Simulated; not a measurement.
# CaIr2: from a guess to a relaxed structure, part 2 of 4

Aim: relax a trial structure of CaIr2 and see where it ends.

DFT PBE, scalar-relativistic, plane waves, PAW. The steps go on from the part before.

### Step 4. Spin check on a coarse mesh

File input.yaml:

```yaml
crystal:
  lattice:
    - [2.7961985594, 0.0, 0.0]
    - [0.0, 2.7961985594, 0.0]
    - [0.0, 0.0, 7.0459682213]
  atoms:
    - { symbol: Ca, position: [0.5, 0.5, 0.0] }
    - { symbol: Ir, position: [0.0, 0.0, 0.3269309732], spin: 1.0 }
    - { symbol: Ir, position: [0.0, 0.0, 0.6730690268], spin: 1.0 }
basis:
  ecutwfc: 420
kpoints:
  mp_grid: { grid: [6, 6, 4] }
hamiltonian:
  xc: pbe
scf:
  occupations: { method: gaussian, width: 0.1 }
  lower_state_search: "off"
output:
  forces: true
  stress: true
  eigenvalues: true
  populations: true
magnetization:
  spin_polarized: true
```

Started as:

```sh
dft run input.yaml --threads 1 --pin off --max-ram 2560MiB --backend cpu --events-out ev --progress --plain --runs-dir out
```

Standard output, shortened:

```text
[...]
SCF converged after 15 iterations
Magnetization: 0.4164 μB (22.2082 up, 21.7918 down)
Absolute magnetization: 0.4311 μB (∫|ρ↑−ρ↓|, with the PAW one-centre terms)
Spin contamination: 0.0011 ħ² per cell (⟨S²⟩ above its minimum at these occupations)
Per-site moments (μB) at R_I (Å): [(-0.00051081021781558, 1.1534319057525), (0.17406115237846048, 1.0060370619123977), (0.17406115237846043, 1.0060370619123977)]
[...]
--- Stress (GPa, compression-positive) ---
        0.168624      -0.000000       0.000000
       -0.000000       0.168624       0.000000
        0.000000       0.000000      -0.089443
  P = ⅓ Tr σ = 0.0826 GPa (0.826 kbar)
--- Band table (eV; the first three rows and the last of 60) ---
[...]
--- Löwdin populations: 3 sites ---
  site symbol       q [e]    m [muB]
     0     Ca      8.7077     0.0003
     1     Ir     17.2195     0.2092
     2     Ir     17.2195     0.2092
  spilling = 0.019394 (of n_electrons = 44.000000)
```

Run time: 7.3 s. Hardware: 1 thread of Arm Neoverse V2, shared host; peak memory 0.34 GiB.

Per atom:

| atom | moment in the atom's sphere (μB) | Löwdin electrons |
| --- | --- | --- |
| Ca1 | 0.00 | 8.71 |
| Ir2 | 0.17 | 17.22 |
| Ir3 | 0.17 | 17.22 |

The Löwdin counts miss 0.85 of the 44 electrons, which the atomic orbitals do not span, so they are no charges.

The same cell is solved with trial moments on Ir. The largest site moment that stays is 0.17 μB and the cell's total 0.42 μB. The workflow keeps spin only above 0.25 μB on a site, so the next run goes without spin, although a moment survived, so a magnetic state may lie a little lower.

(Continued in part 3 of 4.)
